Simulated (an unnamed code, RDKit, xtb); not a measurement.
# Isomers of C2H7BBrGa, a sample narrowed down

A sample of isomers of C2H7BBrGa is drawn. Aim: find which of them has the lowest free energy at 298.15 K, then its properties. The sample is small against all isomers, and the most stable one of this formula need not be in it.

Plan: many cheap relaxations first (GFN2-xTB), then density-functional screening, relaxation at PBE0-D3(BJ)/def2-SVP, vibrations (at GFN2-xTB) and a final energy. The numbers are computed, not measured.

2 further runs of the same task are left out: 2 set aside as unsound or not needed.

**1. Candidates**

Isomers were taken from a list of plausible structures; this is a sample, not all of them. That gives 4 candidates.

```
label                   SMILES     spin
 c254       B[CH2][GaH][CH2]Br  singlet
 c468    B[C@@H](Br)[GaH][CH3]  singlet
 c695  [BH2][Ga]([CH3])[CH2]Br  singlet
 c874    B[CH2][Ga]([CH3])[Br]  singlet
```

Candidates are built by distance geometry, with a force field where one applies, in up to four conformers (letters a to d).

**2. First filter: tight binding**

All 9 starts are relaxed the same way. One of them, c874a (taken from a list of positional isomers, embedded by distance geometry and UFF), in full:

start.xyz

```xyz
12
c874a
C      0.059000    -1.441669     0.213388
C      1.859137    -0.384504     2.130317
B      0.784774    -1.886716    -1.123977
Br     1.462577     2.095657    -0.482444
Ga     1.055238    -0.109030     0.964909
H      0.586402    -3.012725    -1.520485
H      1.320044    -1.115216    -1.814749
H     -0.667854    -0.616289    -0.005196
H     -0.456102    -2.297270     0.748204
H      1.578742     0.589385     2.599908
H      2.776806    -0.348047     1.565029
H      1.950745    -1.198908     2.927193
```

Command:

```bash
$ xtb start.xyz --gfn 2 --opt
```

Output (excerpt; [...] marks lines left out):

```text
* xtb version 6.7.1
[...]
          :  # basis functions                  39          :
[...]
          :  # electrons                        28          :
[...]
          :  Hamiltonian                  GFN2-xTB          :
[...]
          :  net charge                          0          :
          :  unpaired electrons                  0          :
[...]
   *** convergence criteria satisfied after 17 iterations ***
[...]
   *** GEOMETRY OPTIMIZATION CONVERGED AFTER 27 ITERATIONS ***
[...]
   *** convergence criteria satisfied after 3 iterations ***
[...]
         ::                     SUMMARY                     ::
         :::::::::::::::::::::::::::::::::::::::::::::::::::::
         :: total energy             -14.396645815330 Eh    ::
         :: gradient norm              0.000299655495 Eh/a0 ::
         :: HOMO-LUMO gap              3.779390839742 eV    ::
         ::.................................................::
         :: SCC energy               -14.528338464318 Eh    ::
         :: -> isotropic ES            0.035233015304 Eh    ::
         :: -> anisotropic ES          0.001170658427 Eh    ::
         :: -> anisotropic XC         -0.011993467732 Eh    ::
         :: -> dispersion             -0.007347983839 Eh    ::
         :: repulsion energy           0.131692648987 Eh    ::
         :: add. restraining           0.000000000000 Eh    ::
         :: total charge              -0.000000000000 e     ::
         :::::::::::::::::::::::::::::::::::::::::::::::::::::
[...]
        14        2.0000           -0.4075118             -11.0890 (HOMO)
        15                         -0.2686217              -7.3096 (LUMO)
[...]
     #   Z          covCN         q      C6AA      α(0)
     1   6 C        3.592    -0.160    24.334     7.146
     2   6 C        3.622    -0.152    23.942     7.053
     3   5 B        2.889     0.239    17.684     7.019
     4  35 Br       0.816    -0.152   188.916    22.160
     5  31 Ga       2.618     0.091   216.436    32.992
     6   1 H        0.937    -0.105     5.747     3.748
     7   1 H        0.938    -0.089     5.185     3.560
     8   1 H        0.924     0.064     2.148     2.292
     9   1 H        0.924     0.052     2.293     2.368
    10   1 H        0.924     0.075     2.033     2.230
    11   1 H        0.924     0.071     2.080     2.255
    12   1 H        0.924     0.066     2.131     2.283
[...]
     #   Z sym  total        # sym  WBO       # sym  WBO       # sym  WBO
 ---------------------------------------------------------------------------
     1   6 C    3.970 --     3 B    1.131     9 H    0.923     8 H    0.914
                             5 Ga   0.748     2 C    0.157
     2   6 C    3.977 --    12 H    0.937    11 H    0.928    10 H    0.927
                             5 Ga   0.878     1 C    0.157     4 Br   0.103
     3   5 B    3.274 --     1 C    1.131     7 H    0.961     6 H    0.961
                             5 Ga   0.136
     4  35 Br   1.407 --     5 Ga   1.185     2 C    0.103
     5  31 Ga   3.280 --     4 Br   1.185     2 C    0.878     1 C    0.748
                             3 B    0.136
     6   1 H    0.989 --     3 B    0.961
     7   1 H    0.992 --     3 B    0.961
     8   1 H    0.996 --     1 C    0.914
     9   1 H    0.997 --     1 C    0.923
[...]
molecular dipole:
                 x           y           z       tot (Debye)
 q only:       -0.081      -0.535       0.706
   full:       -0.359      -1.923       1.470       6.218
molecular quadrupole (traceless):
[...]
          | TOTAL ENERGY              -14.396645815330 Eh   |
          | GRADIENT NORM               0.000299655495 Eh/α |
          | HOMO-LUMO GAP               3.779390839742 eV   |
           -------------------------------------------------
[...]
```

**3. Distinct minima at GFN2-xTB**

9 of the 9 relaxations converged. 9 distinct structures remain:

```
label  start                   SMILES after     spin  energy (kcal/mol)           note
c874a  drawn          B[CH2][Ga]([CH3])[Br]  singlet                0.0               
c468a  drawn    [BH2][CH]1[Br][GaH]1[CH3] ‡  singlet               44.3  bonds changed
c254a  drawn   [BH2][CH2][GaH]1[CH2][Br]1 ‡  singlet               50.2  bonds changed
c468b  drawn    [BH2][CH]([Br])[GaH][CH3] ‡  singlet               51.0               
c468c  drawn  [CH3][GaH]1[CH]2[BH2][Br]21 ‡  singlet               51.1  bonds changed
c468d  drawn  [CH3][GaH]1[CH]2[BH2][Br]21 ‡  singlet               51.4  bonds changed
c695c  drawn    [CH3][Ga]1[BH2][Br][CH2]1 ‡  singlet               62.7  bonds changed
c695a  drawn  [BH2][Ga]1([CH3])[CH2][Br]1 ‡  singlet               67.4  bonds changed
c695b  drawn  [BH2][Ga]1([CH3])[CH2][Br]1 ‡  singlet               67.4  bonds changed
```

‡ marks the bonded skeleton alone, with all bonds drawn single: no Lewis structure was assigned that passes a check against the bond lengths.

**4. Screening with a density functional**

A choice of the minima (the low ones first, few conformers of a pattern, up to a cap) and the lowest that fell apart get a single point at r2SCAN-D4/def2-SVP on the tight-binding geometry, and one at HF/STO-3G for comparison. The lowest singlets are also tried as triplets at the same geometry (label ending in t). The first, c874a:

input.yaml

```yaml
crystal:
  periodic: [false, false, false]
  atoms:
    - {symbol: C, position_ang: [-0.286001, -1.372205, -0.194243]}
    - {symbol: C, position_ang: [2.179413, -0.268008, 2.438942]}
    - {symbol: B, position_ang: [0.590627, -1.958387, -1.314051]}
    - {symbol: Br, position_ang: [1.371615, 1.932014, -0.356972]}
    - {symbol: Ga, position_ang: [1.077222, -0.092662, 0.719358]}
    - {symbol: H, position_ang: [1.246841, -2.909761, -1.103666]}
    - {symbol: H, position_ang: [0.677902, -1.409602, -2.347262]}
    - {symbol: H, position_ang: [-1.116055, -0.727682, -0.504374]}
    - {symbol: H, position_ang: [-0.609428, -2.055288, 0.596256]}
    - {symbol: H, position_ang: [1.990864, 0.592878, 3.087626]}
    - {symbol: H, position_ang: [3.245950, -0.274595, 2.195446]}
    - {symbol: H, position_ang: [1.940559, -1.182034, 2.985037]}
basis:
  gaussian:
    orbitals: def2-SVP
hamiltonian:
  xc: r2scan
  dispersion: d4
scf:
  lower_state_search: off
output: {orbitals: {seedname: orbitals}}
```

Command:

```bash
$ dft run input.yaml --threads 2 --pin off --max-ram 5220MiB --events-out events.jsonl --progress --plain --runs-dir runs
```

Output (excerpt; [...] marks lines left out):

```text
Warning: RAYON_NUM_THREADS=2 ignored (pool sized by the plan → 2); use --threads N
Functional definition: r2SCAN
  name "r2SCAN"
[...]
1576 factors; their error is unknown
[...]
mean field -125270.63951417 eV, -4603.6110906566 hartree, gradient 1.5e-6 eV, S^2 0.000000; 0 other end points of the search recorded, 0 dependent functions left out
reference -125270.63952613 eV, -4603.6110910959 hartree; 45, 45 occupied and 96, 96 virtual orbitals, 1576 factors
Total energy: -125270.70744754 eV, -4603.6135871619 hartree
Checks for a lower state left out: stability, starts, cluster_reference, orbital_swaps, neighbouring_geometries, increment
```

Run time: 1.6 s. Hardware: 2 threads of Intel Xeon 6975P-C (Granite Rapids), shared host.

Relative energies in kcal/mol, each column from its lowest structure that stays in one piece:

```
 label                        SMILES     spin  GFN2-xTB  HF/STO-3G  r2SCAN-D4/def2-SVP
 c874a         B[CH2][Ga]([CH3])[Br]  singlet       0.0        0.0                 0.0
 c468a   [BH2][CH]1[Br][GaH]1[CH3] ‡  singlet      44.3       38.7                44.9
 c254a  [BH2][CH2][GaH]1[CH2][Br]1 ‡  singlet      50.2       42.9                49.0
 c468b   [BH2][CH]([Br])[GaH][CH3] ‡  singlet      51.0       63.0                55.0
c874at         B[CH2][Ga]([CH3])[Br]  triplet         –          –                89.4
c468at   [BH2][CH]1[Br][GaH]1[CH3] ‡  triplet         –          –               137.2
c254at  [BH2][CH2][GaH]1[CH2][Br]1 ‡  triplet         –          –               152.3
```

‡ marks the bonded skeleton alone, with all bonds drawn single: no Lewis structure was assigned that passes a check against the bond lengths.

**5. Third filter: density-functional geometries**

3 candidates are relaxed at PBE0-D3(BJ)/def2-SVP (chosen among the lowest in one piece). The first, c874a:

Edit input.yaml of step 4 so:

```diff
@@ -16,9 +16,6 @@
 basis:
-  gaussian:
-    orbitals: def2-SVP
-hamiltonian:
-  xc: r2scan
-  dispersion: d4
-scf:
-  lower_state_search: off
-output: {orbitals: {seedname: orbitals}}
+  gaussian: {orbitals: def2-SVP}
+total_charge: 0
+hamiltonian: {xc: {name: PBE0}, dispersion: d3bj}
+scf: {lower_state_search: "off"}
+relax: {f_tol: 0.006}
```

Command:

```bash
$ dft run input.yaml --threads 2 --pin off --max-ram 5220MiB --events-out events.jsonl --progress --plain --runs-dir runs
```

Output (excerpt; [...] marks lines left out):

```text
Warning: RAYON_NUM_THREADS=2 ignored (pool sized by the plan → 2); use --threads N
[...]
Functional definition: PBE0
  name "PBE0"
[...]
1529 factors; integrals over basis functions are off by at most 3.2e-4 eV
[...]
mean field -125254.29336223 eV, -4603.0103806527 hartree, gradient 5.1e-6 eV, S^2 0.000000; 0 other end points of the search recorded, 0 dependent functions left out
[...]
reference -125254.29339504 eV, -4603.0103818584 hartree; 45, 45 occupied and 96, 96 virtual orbitals, 1529 factors
relax step   1: F+E_penalty+E_count = -125254.52607314 eV  Δ(F+E_penalty+E_count) = +0.000e0 eV  max|allowed force component| = 9.501e-1 eV/Å  Δτ_max = 0.0000 Å  (16 SCF iters, accepted)
[...]
relax step   6: F+E_penalty+E_count = -125254.70091985 eV  Δ(F+E_penalty+E_count) = -5.810e-4 eV  max|allowed force component| = 3.392e-2 eV/Å  Δτ_max = 0.0289 Å  (20 SCF iters, accepted)
[...]
Atom 3 at     0.915065     2.189405    -0.025172 Å, force     0.000155    -0.000811     0.001058 eV/Å
Atom 4 at     0.982226     0.008187     0.725512 Å, force     0.000452    -0.001025    -0.002355 eV/Å
Atom 5 at     1.281751    -2.978994    -0.599525 Å, force     0.000555    -0.000974     0.000368 eV/Å
Atom 6 at     0.981419    -1.682608    -2.201027 Å, force     0.000275    -0.000109    -0.000941 eV/Å
Atom 7 at    -0.969349    -0.543347    -0.749676 Å, force    -0.000094     0.000234     0.001911 eV/Å
Atom 8 at    -0.736127    -1.744891     0.620415 Å, force    -0.000925    -0.000432    -0.000206 eV/Å
Atom 9 at     2.059514     0.375328     3.009525 Å, force    -0.000011     0.001255     0.000680 eV/Å
Atom 10 at     3.213092    -0.342142     1.863663 Å, force    -0.000342     0.000629    -0.000112 eV/Å
Atom 11 at     1.983915    -1.382382     2.639576 Å, force    -0.000506     0.000454    -0.000367 eV/Å
Dipole moment:    -0.038078    -0.263106     0.398762 e Å
Checks for a lower state left out: stability, starts, cluster_reference, orbital_swaps, neighbouring_geometries, increment
```

Run time: 62 s. Hardware: 2 threads of Intel Xeon 6975P-C (Granite Rapids), shared host.

Energy change by step (eV): 0.0000, -0.1568, -0.1695, -0.1737, -0.1743, -0.1748, -0.1752, -0.1759, -0.1765, -0.1771, -0.1771, -0.1777, -0.1782, -0.1785, -0.1788, -0.1789, -0.1791, -0.1792, -0.1792, -0.1793, -0.1793, -0.1793, -0.1794.

After the run. Bond lengths: C1–B3 1.524 Å, C1–Ga5 1.995 Å, C2–Ga5 1.951 Å, Br4–Ga5 2.308 Å, B3–H6 1.213 Å, B3–H7 1.211 Å, C1–H8 1.098 Å, C1–H9 1.103 Å, C2–H10 1.100 Å, C2–H11 1.102 Å, C2–H12 1.099 Å. Some angles: B3–C1–Ga5 101.0°, C1–Ga5–C2 128.9°, C1–Ga5–Br4 113.9°, C2–Ga5–Br4 117.2°, C1–B3–H6 120.5°, C1–B3–H7 120.9°, B3–C1–H8 117.8°, B3–C1–H9 116.0°, Ga5–C1–H8 104.6°, Ga5–C1–H9 101.0°.

**6. After refinement**

```
label     spin  r2SCAN-D4/def2-SVP (kcal/mol)  PBE0-D3(BJ)/def2-SVP, relaxed (kcal/mol)  time
c874a  singlet                            0.0                                       0.0  62 s
c468a  singlet                           44.9                                      45.4  56 s
c254a  singlet                           49.0                                      48.2  67 s
```

c874a: Bond lengths: C1–B3 1.524 Å, C1–Ga5 1.995 Å, C2–Ga5 1.951 Å, Br4–Ga5 2.308 Å, B3–H6 1.213 Å, B3–H7 1.211 Å, C1–H8 1.098 Å, C1–H9 1.103 Å, C2–H10 1.100 Å, C2–H11 1.102 Å, C2–H12 1.099 Å. Some angles: B3–C1–Ga5 101.0°, C1–Ga5–C2 128.9°, C1–Ga5–Br4 113.9°, C2–Ga5–Br4 117.2°, C1–B3–H6 120.5°, C1–B3–H7 120.9°, B3–C1–H8 117.8°, B3–C1–H9 116.0°, Ga5–C1–H8 104.6°, Ga5–C1–H9 101.0°.

c468a: Bond lengths: C1–B3 1.494 Å, C1–Br4 1.978 Å, C1–Ga5 2.063 Å, C2–Ga5 1.959 Å, B3–H6 1.213 Å, B3–H7 1.207 Å, C1–H8 1.094 Å, Ga5–H9 1.559 Å, C2–H10 1.099 Å, C2–H11 1.102 Å, C2–H12 1.099 Å. Some angles: B3–C1–Br4 120.2°, B3–C1–Ga5 98.7°, Br4–C1–Ga5 84.2°, C1–Ga5–C2 113.0°, C1–B3–H6 116.4°, C1–B3–H7 122.7°, B3–C1–H8 126.1°, Br4–C1–H8 108.0°, Ga5–C1–H8 109.1°, C1–Ga5–H9 117.8°.

c254a: Bond lengths: C1–B3 1.528 Å, C2–Br4 1.978 Å, C1–Ga5 1.995 Å, C2–Ga5 1.979 Å, B3–H6 1.212 Å, B3–H7 1.212 Å, C1–H8 1.103 Å, C1–H9 1.099 Å, Ga5–H10 1.564 Å, C2–H11 1.096 Å, C2–H12 1.096 Å. Some angles: B3–C1–Ga5 101.8°, Br4–C2–Ga5 91.5°, C1–Ga5–C2 117.6°, C1–B3–H6 121.0°, C1–B3–H7 120.6°, B3–C1–H8 115.5°, B3–C1–H9 117.2°, Ga5–C1–H8 102.9°, Ga5–C1–H9 104.6°, Br4–C2–H11 106.3°.

**7. Harmonic analysis of the finalists**

The lowest few in one piece go on as finalists. In this search the thermal terms come from GFN2-xTB at its own nearest minimum. The first, c874a:

start.xyz

```xyz
12
c874a
C     -0.273037    -1.213803    -0.228158
C      2.171851    -0.383325     2.221469
B      0.699189    -2.026762    -1.074504
Br     0.915065     2.189405    -0.025172
Ga     0.982226     0.008187     0.725512
H      1.281751    -2.978994    -0.599525
H      0.981419    -1.682608    -2.201027
H     -0.969349    -0.543347    -0.749676
H     -0.736127    -1.744891     0.620415
H      2.059514     0.375328     3.009525
H      3.213092    -0.342142     1.863663
H      1.983915    -1.382382     2.639576
```

Command:

```bash
$ xtb start.xyz --gfn 2 --ohess tight
```

Output (excerpt; [...] marks lines left out):

```text
* xtb version 6.7.1
[...]
          :  # basis functions                  39          :
[...]
          :  # electrons                        28          :
[...]
          :  Hamiltonian                  GFN2-xTB          :
[...]
          :  net charge                          0          :
          :  unpaired electrons                  0          :
[...]
   *** convergence criteria satisfied after 16 iterations ***
[...]
   *** GEOMETRY OPTIMIZATION CONVERGED AFTER 44 ITERATIONS ***
[...]
   *** convergence criteria satisfied after 3 iterations ***
[...]
         ::                     SUMMARY                     ::
         :::::::::::::::::::::::::::::::::::::::::::::::::::::
         :: total energy             -14.396666933288 Eh    ::
         :: gradient norm              0.000039294435 Eh/a0 ::
         :: HOMO-LUMO gap              3.800964181615 eV    ::
         ::.................................................::
         :: SCC energy               -14.528470631623 Eh    ::
         :: -> isotropic ES            0.035301462110 Eh    ::
         :: -> anisotropic ES          0.001117831693 Eh    ::
         :: -> anisotropic XC         -0.011883022785 Eh    ::
         :: -> dispersion             -0.007345994519 Eh    ::
         :: repulsion energy           0.131803698335 Eh    ::
         :: add. restraining           0.000000000000 Eh    ::
         :: total charge               0.000000000000 e     ::
         :::::::::::::::::::::::::::::::::::::::::::::::::::::
[...]
        14        2.0000           -0.4075884             -11.0910 (HOMO)
        15                         -0.2679057              -7.2901 (LUMO)
[...]
molecular dipole:
                 x           y           z       tot (Debye)
 q only:       -0.007      -0.586       0.637
   full:       -0.141      -2.041       1.259       6.106
molecular quadrupole (traceless):
[...]
          | TOTAL ENERGY              -14.396666933318 Eh   |
          | TOTAL ENTHALPY            -14.306126900557 Eh   |
          | TOTAL FREE ENERGY         -14.353250934842 Eh   |
          | GRADIENT NORM               0.000039526448 Eh/α |
[...]
```

**8. Zero-point energy and free-energy terms**

As xtb prints them, at 298.15 K, with its own treatment of low modes:

```
label                        SMILES     spin  lowest mode (cm⁻¹)  zero-point (kcal/mol)  G − E (kcal/mol)
c874a         B[CH2][Ga]([CH3])[Br]  singlet                  30                   50.2              27.2
c468a   [BH2][CH]1[Br][GaH]1[CH3] ‡  singlet                  47                   47.6              25.4
c254a  [BH2][CH2][GaH]1[CH2][Br]1 ‡  singlet                  45                   48.0              25.9
```

‡ marks the bonded skeleton alone, with all bonds drawn single: no Lewis structure was assigned that passes a check against the bond lengths.

**9. Energies at the top level**

Each finalist gets a single point at CCSD(T)/def2-SVP + MP2/def2-TZVPP - MP2/def2-SVP.

c874a, CCSD(T)/def2-SVP:

input.yaml

```yaml
crystal:
  periodic: [false, false, false]
  atoms:
    - {symbol: C, position_ang: [-0.273037, -1.213803, -0.228158]}
    - {symbol: C, position_ang: [2.171851, -0.383325, 2.221469]}
    - {symbol: B, position_ang: [0.699189, -2.026762, -1.074504]}
    - {symbol: Br, position_ang: [0.915065, 2.189405, -0.025172]}
    - {symbol: Ga, position_ang: [0.982226, 0.008187, 0.725512]}
    - {symbol: H, position_ang: [1.281751, -2.978994, -0.599525]}
    - {symbol: H, position_ang: [0.981419, -1.682608, -2.201027]}
    - {symbol: H, position_ang: [-0.969349, -0.543347, -0.749676]}
    - {symbol: H, position_ang: [-0.736127, -1.744891, 0.620415]}
    - {symbol: H, position_ang: [2.059514, 0.375328, 3.009525]}
    - {symbol: H, position_ang: [3.213092, -0.342142, 1.863663]}
    - {symbol: H, position_ang: [1.983915, -1.382382, 2.639576]}
basis:
  gaussian:
    orbitals: def2-SVP
correlation:
  method: ccsd_t
  frozen_orbitals: {Br: 9, H: 0, Ga: 9, C: 1, B: 1}
```

Command:

```bash
$ dft run input.yaml --threads 2 --pin off --max-ram 5220MiB --events-out events.jsonl --progress --plain --runs-dir runs
```

Output (excerpt; [...] marks lines left out):

```text
Warning: RAYON_NUM_THREADS=2 ignored (pool sized by the plan → 2); use --threads N
Functional definition: HF
  name "HF"
[...]
1423 factors; integrals over basis functions are off by at most 1.5e-3 eV
[...]
mean field -125161.05559013 eV, -4599.5839557266 hartree, gradient 2.9e-6 eV, S^2 0.000000; 0 other end points of the search recorded, 0 dependent functions left out
21 core orbitals not correlated: weight in the atoms' cores, before any rotation towards them, 1.000 or more for the frozen orbitals, at most 0.000 for the correlated occupied ones
reference -125161.05559013 eV, -4599.5839557266 hartree; 24, 24 occupied and 96, 96 virtual orbitals, 1423 factors
second order -22.18594534 eV of doubles, -0.00000000 eV of singles
cycle   1  -22.45043205 eV  change   -2.6e-1 eV  update   1.1e-1
[...]
cycle   9  -23.16593062 eV  change   -3.2e-5 eV  update   3.9e-5
perturbative correction -0.68909369 eV, -0.0253237261 hartree
Total energy: -125184.91061444 eV, -4600.4606117006 hartree
```

Run time: 14 s. Hardware: 2 threads of Intel Xeon 6975P-C (Granite Rapids), shared host; peak memory 1.1 GiB.

(Part 1 of 2 ends here.)
